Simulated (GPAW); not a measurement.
Crystal: SiSe.

```
Si Se
1.0
     3.59520    0.00000    0.00000
    -1.79760    3.11353    0.00000
     0.00000    0.00000    3.59873
Si Se
1 1
Direct
  0.66667 0.33333 0.50000
  0.00000 0.00000 0.00000
```

The cell was built by a generator and needn't be a form met in nature.

* Program: GPAW 26.7.0
* Task: relaxation of cell and atoms
* Functional: BLYP
* Dispersion: D3(op)
* Potentials or basis: PAW data sets generated in the run's folder for this functional
* Cutoff: 600 eV
* Basis: pw
* k mesh: 7 × 7 × 6
* Occupations: fermi-dirac, width 0.05 eV
* Spin: no spin polarisation

At the start: pressure 1.7 GPa; volume 20.14 Å³/atom.

**Question.** How do energy, volume and symmetry change on relaxing?

**Answer.** Over 11 steps the energy falls by 83.1 meV/atom and the volume is 22.84 Å³/atom (+13.4 %); space group P-6m2 (No. 187, to 0.05 Å).

Step by step:
```csv
step,energy change (eV),largest force (eV/Å),pressure (GPa),volume (Å³)
1,0.0000,0.0000,1.67,40.28
2,-0.0017,0.0000,1.49,40.47
3,-0.0148,0.0000,2.48,42.03
4,-0.1624,0.0000,-2.11,45.99
5,-0.1114,0.0000,11.12,44.07
6,-0.1653,0.0000,-0.61,45.68
7,-0.1656,0.0000,-0.13,45.60
8,-0.1658,0.0000,0.24,45.56
9,-0.1661,0.0000,0.38,45.57
10,-0.1662,0.0000,0.25,45.64
11,-0.1663,0.0000,0.07,45.68
```

Final structure:
```cif
data_structure
_symmetry_space_group_name_H-M 'P 1'
_symmetry_Int_Tables_number 1
_cell_length_a 3.7672
_cell_length_b 3.7672
_cell_length_c 3.7167
_cell_angle_alpha 90.000
_cell_angle_beta 90.000
_cell_angle_gamma 120.000
_cell_volume 45.68
loop_
_atom_site_label
_atom_site_type_symbol
_atom_site_fract_x
_atom_site_fract_y
_atom_site_fract_z
_atom_site_occupancy
Si1 Si 0.66667 0.33333 0.50000 1
Se1 Se 0.00000 0.00000 0.00000 1
```

Caveat: the real-space grid changes only in steps as the cell moves; pairwise dispersion overbinds metals, which lowers pressure and volume.

The GPAW run behind this (2 atoms in its input) took 83 s (wall time) on one thread of AMD EPYC 9R45 (Zen 5). The host was shared, so the time is rough.
